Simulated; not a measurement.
Working through a polarisability from point charges of CH₃BOSe, SMILES B[Se]C=O

Computed with the Python package of the program (0.2.0).

The cells in order, each with its output:

In [1]:
```python
import dft as az
import numpy as np

GEOMETRY = '''
B    -0.52960    1.22160    0.17230
Se    0.00400   -0.20900    1.39970
C     0.55600   -1.26560   -0.10290
O    -0.10480   -2.04670   -0.61580
H    -1.67490    1.26420   -0.29000
H     0.18220    2.13170   -0.14910
H     1.62820   -1.16410   -0.45990
'''
```

In [2]:
```python
system = az.Crystal.molecule()
for line in GEOMETRY.strip().splitlines():
    symbol, *xyz = line.split()
    system = system.atom(symbol, [float(v) for v in xyz])
```

In [3]:
```python
calculation = (
    system.calculation()
    .basis(gaussian='def2-SVP')
    .functional('pbe0', dispersion='d4')
    .accuracy('medium')
    .forces()
)
# charges +q and -q at -R and +R make a nearly even field 2 k q / R^2 at the centre
centre = np.mean([site.position_ang for site in system.cartesian_sites], axis=0)
field = 2 * 14.399645 * 2.0 / 25.0 ** 2
```

In [4]:
```python
def dipole(axis, sign):
    arm = 25.0 * np.eye(3)[axis]
    pair = [{'charge': sign * 2.0, 'position_ang': (centre - arm).tolist()}, {'charge': -sign * 2.0, 'position_ang': (centre + arm).tolist()}]
    deck = calculation.input().set(az.key.basis.gaussian.point_charges, pair)
    return np.array(az.Session.from_dict(deck).plan().execute().report['charge_distribution']['dipole_moment_e_ang'])
```

In [5]:
```python
print(f'field {field:.4f} V/A')
alpha = np.array([(dipole(axis, 1) - dipole(axis, -1)) / (2 * field) * 14.399645 for axis in range(3)])
print('polarisability tensor (A^3)')
print(np.array2string(alpha, precision=3, suppress_small=True))
print(f'mean {np.trace(alpha) / 3:.3f} A^3 = {np.trace(alpha) / 3 / 0.14818471:.2f} bohr^3')
```
```text
field 0.0922 V/A
polarisability tensor (A^3)
[[ 6.367 -0.985 -0.089]
 [-0.967  8.693  0.502]
 [-0.088  0.494  6.943]]
mean 7.334 A^3 = 49.49 bohr^3
```

Reading the output:
- The settings weren't tested for convergence.
- The geometry is a force-field or estimated start, not a minimum of this method, and the basis set is short of its limit. The field of two point charges is only nearly even.
- Without diffuse functions polarisabilities are unreliable, as a rule too low, and they change with the bond lengths of this unrelaxed start.
- Wall time of the script: 21 s on 1 thread of Arm Neoverse V1, with other jobs on the host, peak memory 0.24 GiB.

(Lines on the test bed's own set-up are left out of the output.)
